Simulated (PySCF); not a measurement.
# C₃H₁₁N₃O (+2): NMR shifts at several levels of theory, part 2 of 2

PySCF 2.14.0. Atoms count from 0.

**5. Shielding tensors: wB97X-D/pcSseg-2**

What the job is given:

```
{"job": {"kind": "nmr", "xc": "wB97X-D", "basis": "pcSseg-2", "pop": false}, "charge": 2, "multiplicity": 1}
N     -2.122994     0.151045     0.992703
C     -1.737719    -0.959490     0.067963
C     -0.923641    -0.503614    -1.139689
N      0.531351    -0.423455    -0.960024
C      1.079728     0.306112     0.002894
N      2.593842     0.408631    -0.059658
O      0.541365     0.882726     0.907329
H     -2.768818     0.821314     0.552512
H     -2.597590    -0.206275     1.834180
H     -1.273989     0.673533     1.287473
H     -2.670032    -1.420468    -0.288097
H     -1.202182    -1.716659     0.658854
H     -1.296752     0.459650    -1.530957
H     -1.087990    -1.237924    -1.939615
H      1.102088    -0.868113    -1.675444
H      3.073848    -0.503903     0.019673
H      2.889771     0.988080     0.744794
H      2.934864     0.872780    -0.918903
```

With the program's defaults for keys left out, this is: GIAO wB97X-D/pcSseg-2 NMR shielding, non-relativistic, gas phase.

Standard output:

```text
coarse grid: 14352 points
cycle   1  E = -359.6544305290  dE =  1.932e+00  |g| = 9.607e-01  |ddm| = 2.677e+00
cycle   2  E = -359.4348655033  dE =  2.196e-01  |g| = 1.536e+00  |ddm| = 1.341e+00
cycle   3  E = -359.8514720145  dE = -4.166e-01  |g| = 1.170e-01  |ddm| = 8.231e-01
cycle   4  E = -359.8532041520  dE = -1.732e-03  |g| = 7.989e-02  |ddm| = 1.095e-01
cycle   5  E = -359.8544276289  dE = -1.223e-03  |g| = 1.044e-02  |ddm| = 4.551e-02
cycle   6  E = -359.8544514268  dE = -2.380e-05  |g| = 4.469e-03  |ddm| = 1.119e-02
cycle   7  E = -359.8544561886  dE = -4.762e-06  |g| = 9.301e-04  |ddm| = 4.544e-03
final grid: 136904 points
cycle   8  E = -359.8569748967  dE = -2.989e-04  |g| = 8.743e-03  |ddm| = 7.537e-02
cycle   9  E = -359.8569786595  dE = -3.763e-06  |g| = 8.413e-03  |ddm| = 1.073e-02
cycle  10  E = -359.8569913993  dE = -1.274e-05  |g| = 1.522e-03  |ddm| = 4.489e-03
cycle  11  E = -359.8569917081  dE = -3.088e-07  |g| = 9.242e-04  |ddm| = 1.151e-03
cycle  12  E = -359.8569918555  dE = -1.474e-07  |g| = 1.217e-04  |ddm| = 6.559e-04
cycle  13  E = -359.8569918595  dE = -3.987e-09  |g| = 4.988e-05  |ddm| = 1.233e-04
cycle  14  E = -359.8569918603  dE = -7.797e-10  |g| = 1.440e-05  |ddm| = 6.226e-05
converged SCF energy = -359.8569918603

GIAO shielding tensors (ppm)
atom      isotropic    diamagn.    paramagn.     s11        s22        s33       span
  0 N      208.758     309.877    -101.119    195.866    206.004    224.403     28.536
  1 C      138.432     245.793    -107.361    117.317    141.719    156.259     38.942
  2 C      138.600     243.960    -105.360    114.133    140.574    161.093     46.960
  3 N      134.531     323.797    -189.266     48.410    163.293    191.890    143.480
  4 C       31.089     260.784    -229.694    -83.090     61.780    114.578    197.669
  5 N      180.037     306.947    -126.909    133.457    172.116    234.538    101.081
  6 O      -38.556     398.520    -437.076   -226.119   -150.192    260.643    486.762
  7 H       26.652      26.510       0.143     20.881     22.338     36.738     15.857
  8 H       26.291      24.605       1.687     19.628     21.572     37.674     18.046
  9 H       22.864      31.046      -8.181     12.851     20.435     35.307     22.456
 10 H       27.309      26.174       1.135     21.703     26.701     33.524     11.821
 11 H       27.776      30.864      -3.088     23.798     26.650     32.881      9.083
 12 H       27.487      30.564      -3.077     22.535     27.062     32.864     10.329
 13 H       27.287      28.035      -0.749     21.481     26.958     33.421     11.940
 14 H       25.203      32.250      -7.048     18.450     26.300     30.858     12.408
 15 H       25.048      25.130      -0.082     19.863     22.105     33.175     13.312
 16 H       25.172      24.091       1.081     20.056     22.064     33.395     13.339
 17 H       24.996      24.303       0.693     19.729     22.047     33.211     13.481
```

It took 65 s on 8 threads of Intel Xeon Platinum 8488C (Sapphire Rapids), shared host.

This run: δ C4 153.3, C1 46.0, C2 45.8, N3 125.5, H15 6.28, H14 6.15 ppm (means over like atoms).

**6. Shielding tensors: KT2/pcSseg-2**

Settings changed since step 5:

```diff
@@ -1,2 +1,2 @@
-{"job": {"kind": "nmr", "xc": "wB97X-D", "basis": "pcSseg-2", "pop": false}, "charge": 2, "multiplicity": 1}
+{"job": {"kind": "nmr", "xc": "KT2", "basis": "pcSseg-2", "pop": false}, "charge": 2, "multiplicity": 1}
 N     -2.122994     0.151045     0.992703
```

With the program's defaults for keys left out, this is: GIAO KT2/pcSseg-2 NMR shielding, non-relativistic, gas phase.

Standard output:

```text
coarse grid: 14352 points
cycle   1  E = -365.5394664479  dE =  1.539e+00  |g| = 9.603e-01  |ddm| = 2.658e+00
cycle   2  E = -363.9865166369  dE =  1.553e+00  |g| = 2.772e+00  |ddm| = 2.792e+00
cycle   3  E = -365.6885590748  dE = -1.702e+00  |g| = 3.460e-01  |ddm| = 2.435e+00
cycle   4  E = -365.7022135934  dE = -1.365e-02  |g| = 2.699e-01  |ddm| = 4.046e-01
cycle   5  E = -365.7175876637  dE = -1.537e-02  |g| = 5.599e-02  |ddm| = 1.786e-01
cycle   6  E = -365.7181841962  dE = -5.965e-04  |g| = 1.914e-02  |ddm| = 4.426e-02
cycle   7  E = -365.7182589528  dE = -7.476e-05  |g| = 4.676e-03  |ddm| = 1.333e-02
cycle   8  E = -365.7182634274  dE = -4.475e-06  |g| = 1.044e-03  |ddm| = 3.799e-03
final grid: 136904 points
cycle   9  E = -365.7340092282  dE = -6.212e-04  |g| = 8.220e-03  |ddm| = 1.733e-01
cycle  10  E = -365.7339870087  dE =  2.222e-05  |g| = 1.257e-02  |ddm| = 1.288e-02
cycle  11  E = -365.7340154789  dE = -2.847e-05  |g| = 5.429e-03  |ddm| = 9.849e-03
cycle  12  E = -365.7340205958  dE = -5.117e-06  |g| = 1.498e-03  |ddm| = 4.284e-03
cycle  13  E = -365.7340210519  dE = -4.561e-07  |g| = 5.163e-04  |ddm| = 1.369e-03
cycle  14  E = -365.7340211107  dE = -5.882e-08  |g| = 1.125e-04  |ddm| = 3.583e-04
cycle  15  E = -365.7340211135  dE = -2.807e-09  |g| = 1.811e-05  |ddm| = 1.131e-04
cycle  16  E = -365.7340211136  dE = -6.366e-11  |g| = 4.992e-06  |ddm| = 1.627e-05
converged SCF energy = -365.7340211136

GIAO shielding tensors (ppm)
atom      isotropic    diamagn.    paramagn.     s11        s22        s33       span
  0 N      203.034     309.461    -106.426    189.118    199.136    220.849     31.731
  1 C      135.514     246.814    -111.300    113.795    139.442    153.305     39.511
  2 C      134.706     243.802    -109.097    108.902    137.035    158.180     49.278
  3 N      132.479     322.541    -190.062     56.557    156.867    184.014    127.457
  4 C       39.978     260.525    -220.546    -63.240     60.669    122.505    185.745
  5 N      178.308     307.020    -128.711    130.469    172.039    232.417    101.948
  6 O      -23.320     395.671    -418.991   -186.532   -122.486    239.059    425.591
  7 H       26.552      26.773      -0.221     21.064     22.391     36.200     15.136
  8 H       26.083      24.985       1.099     19.578     21.635     37.036     17.458
  9 H       22.883      30.605      -7.723     13.235     20.545     34.868     21.633
 10 H       27.052      26.081       0.971     21.582     26.611     32.961     11.379
 11 H       27.530      30.974      -3.444     23.642     26.561     32.388      8.746
 12 H       27.135      30.343      -3.208     22.179     26.918     32.309     10.130
 13 H       26.964      27.663      -0.698     21.383     26.780     32.730     11.348
 14 H       24.979      31.916      -6.937     18.270     26.143     30.524     12.254
 15 H       24.920      25.207      -0.287     19.753     22.196     32.810     13.057
 16 H       25.260      24.321       0.940     20.536     22.190     33.055     12.519
 17 H       24.863      24.421       0.442     19.604     22.148     32.837     13.233
```

Run time: 37 s. Hardware: 8 threads of Intel Xeon Platinum 8488C (Sapphire Rapids), shared host.

This run: δ C4 142.3, C2 47.6, C1 46.8, N3 127.6, H14 6.20, H15 6.16 ppm (means over like atoms).

**7. NMR shieldings: HF/pcSseg-2**

Settings changed since step 6:

```diff
@@ -1,2 +1,2 @@
-{"job": {"kind": "nmr", "xc": "KT2", "basis": "pcSseg-2", "pop": false}, "charge": 2, "multiplicity": 1}
+{"job": {"kind": "nmr", "xc": "HF", "basis": "pcSseg-2", "pop": false}, "charge": 2, "multiplicity": 1}
 N     -2.122994     0.151045     0.992703
```

Level: GIAO HF/pcSseg-2 NMR shielding, non-relativistic, gas phase.

Standard output:

```text
final grid: 136904 points
cycle   1  E = -357.5335228631  dE =  2.352e+00  |g| = 1.003e+00  |ddm| = 2.698e+00
cycle   2  E = -357.6945014519  dE = -1.610e-01  |g| = 7.344e-01  |ddm| = 9.555e-01
cycle   3  E = -357.7901361049  dE = -9.563e-02  |g| = 1.138e-01  |ddm| = 4.053e-01
cycle   4  E = -357.7931802130  dE = -3.044e-03  |g| = 4.141e-02  |ddm| = 1.039e-01
cycle   5  E = -357.7936022358  dE = -4.220e-04  |g| = 7.945e-03  |ddm| = 2.980e-02
cycle   6  E = -357.7936459129  dE = -4.368e-05  |g| = 4.181e-03  |ddm| = 1.192e-02
cycle   7  E = -357.7936563066  dE = -1.039e-05  |g| = 1.829e-03  |ddm| = 5.949e-03
cycle   8  E = -357.7936588253  dE = -2.519e-06  |g| = 6.660e-04  |ddm| = 3.266e-03
cycle   9  E = -357.7936591402  dE = -3.150e-07  |g| = 1.440e-04  |ddm| = 1.366e-03
cycle  10  E = -357.7936591502  dE = -9.975e-09  |g| = 4.800e-05  |ddm| = 2.120e-04
cycle  11  E = -357.7936591512  dE = -1.036e-09  |g| = 1.267e-05  |ddm| = 6.983e-05
cycle  12  E = -357.7936591513  dE = -7.026e-11  |g| = 3.030e-06  |ddm| = 1.855e-05
converged SCF energy = -357.7936591513

GIAO shielding tensors (ppm)
atom      isotropic    diamagn.    paramagn.     s11        s22        s33       span
  0 N      220.944     309.273     -88.329    209.528    220.039    233.265     23.737
  1 C      148.425     241.634     -93.209    130.872    151.210    163.192     32.319
  2 C      150.105     240.409     -90.305    130.129    151.294    168.891     38.762
  3 N      155.089     325.090    -170.001     68.794    181.491    214.983    146.190
  4 C       35.222     259.520    -224.298    -85.787     78.472    112.982    198.769
  5 N      191.948     306.412    -114.464    151.234    182.937    241.673     90.439
  6 O      -20.513     399.617    -420.130   -196.988   -153.498    288.948    485.937
  7 H       26.707      26.327       0.380     20.529     22.020     37.572     17.042
  8 H       26.363      24.273       2.090     19.349     21.227     38.512     19.163
  9 H       22.952      31.448      -8.496     12.514     20.270     36.071     23.558
 10 H       27.627      25.661       1.967     21.820     26.744     34.319     12.499
 11 H       28.081      30.940      -2.859     24.004     26.707     33.531      9.527
 12 H       27.879      30.559      -2.680     22.827     27.205     33.605     10.778
 13 H       27.694      27.798      -0.103     21.589     27.079     34.415     12.826
 14 H       25.579      32.208      -6.629     18.123     26.161     32.453     14.330
 15 H       25.067      24.950       0.116     19.512     21.655     34.033     14.520
 16 H       24.929      23.719       1.210     19.075     21.641     34.071     14.995
 17 H       25.022      23.999       1.023     19.390     21.579     34.098     14.708
```

It took 31 s on 8 threads of Intel Xeon Platinum 8488C (Sapphire Rapids), shared host.

In short: δ C4 156.3, C1 43.1, C2 41.4, N3 105.7, H15 6.68, H7 6.34 ppm (means over like atoms).

**8. Comparing the runs: NMR shifts**

Shifts (ppm) of some atoms, chosen among heavy atoms and hydrogens apart, means over like atoms, with basis size and wall time:

| run | C4 | H15 | H7 | N3 | N5 | N0 | O6 | functions | time |
| --- | --- | --- | --- | --- | --- | --- | --- | --- | --- |
| PBE0/pcSseg-2 | 151.3 | 6.26 | 6.07 | 128.2 | 81.3 | 53.5 | 367.7 | 406 | 53 s |
| PBE/pcSseg-2 | 147.7 | 6.11 | 5.98 | 135.6 | 86.5 | 60.1 | 369.1 | 406 | 37 s |
| wB97X-D/pcSseg-2 | 153.3 | 6.28 | 6.09 | 125.5 | 80.0 | 51.3 | 365.4 | 406 | 65 s |
| KT2/pcSseg-2 | 142.3 | 6.16 | 6.00 | 127.6 | 81.8 | 57.1 | 347.7 | 406 | 37 s |
| HF/pcSseg-2 | 156.3 | 6.68 | 6.34 | 105.7 | 68.8 | 39.8 | 346.8 | 406 | 31 s |

**9. Summary of results**

The summary covers parts 1 to 2.

| quantity | value |
| --- | --- |
| point group | C1 |
| rotational constants (main isotopes) | 4.90, 1.65, 1.31 GHz |
| ¹³C shifts against TMS (PBE0/pcSseg-2) | 151.3, 45.9, 45.6 ppm |
| ¹H shifts against TMS (PBE0/pcSseg-2, means over atoms taken as alike) | 6.26, 6.22, 6.07, 4.01, 3.83 ppm |
| ¹⁵N shifts against NH3 (PBE0/pcSseg-2) | 128.2, 81.3, 53.5 ppm |
| ¹⁷O shifts against H2O (PBE0/pcSseg-2) | 367.7 ppm |
| range of the shift of N3 | 105.7 to 135.6 ppm |

In words: Single values in the summary come from the first sound run of each kind (PBE0/pcSseg-2), which need not be the best level. Relaxing lowered the energy by 0.028 eV in 9 steps; the close pair that moved most is C4–N5, from 1.536 to 1.519 Å. No frequency check was run at this level, so the end point may be a saddle. At PBE0/pcSseg-2: The widest tensor belongs to O6: span 484 ppm, with a paramagnetic part of -439 ppm. In ppm, N3 moves most: its shift spreads over 29.9 ppm, from 105.7 (HF/pcSseg-2) to 135.6 (PBE/pcSseg-2).
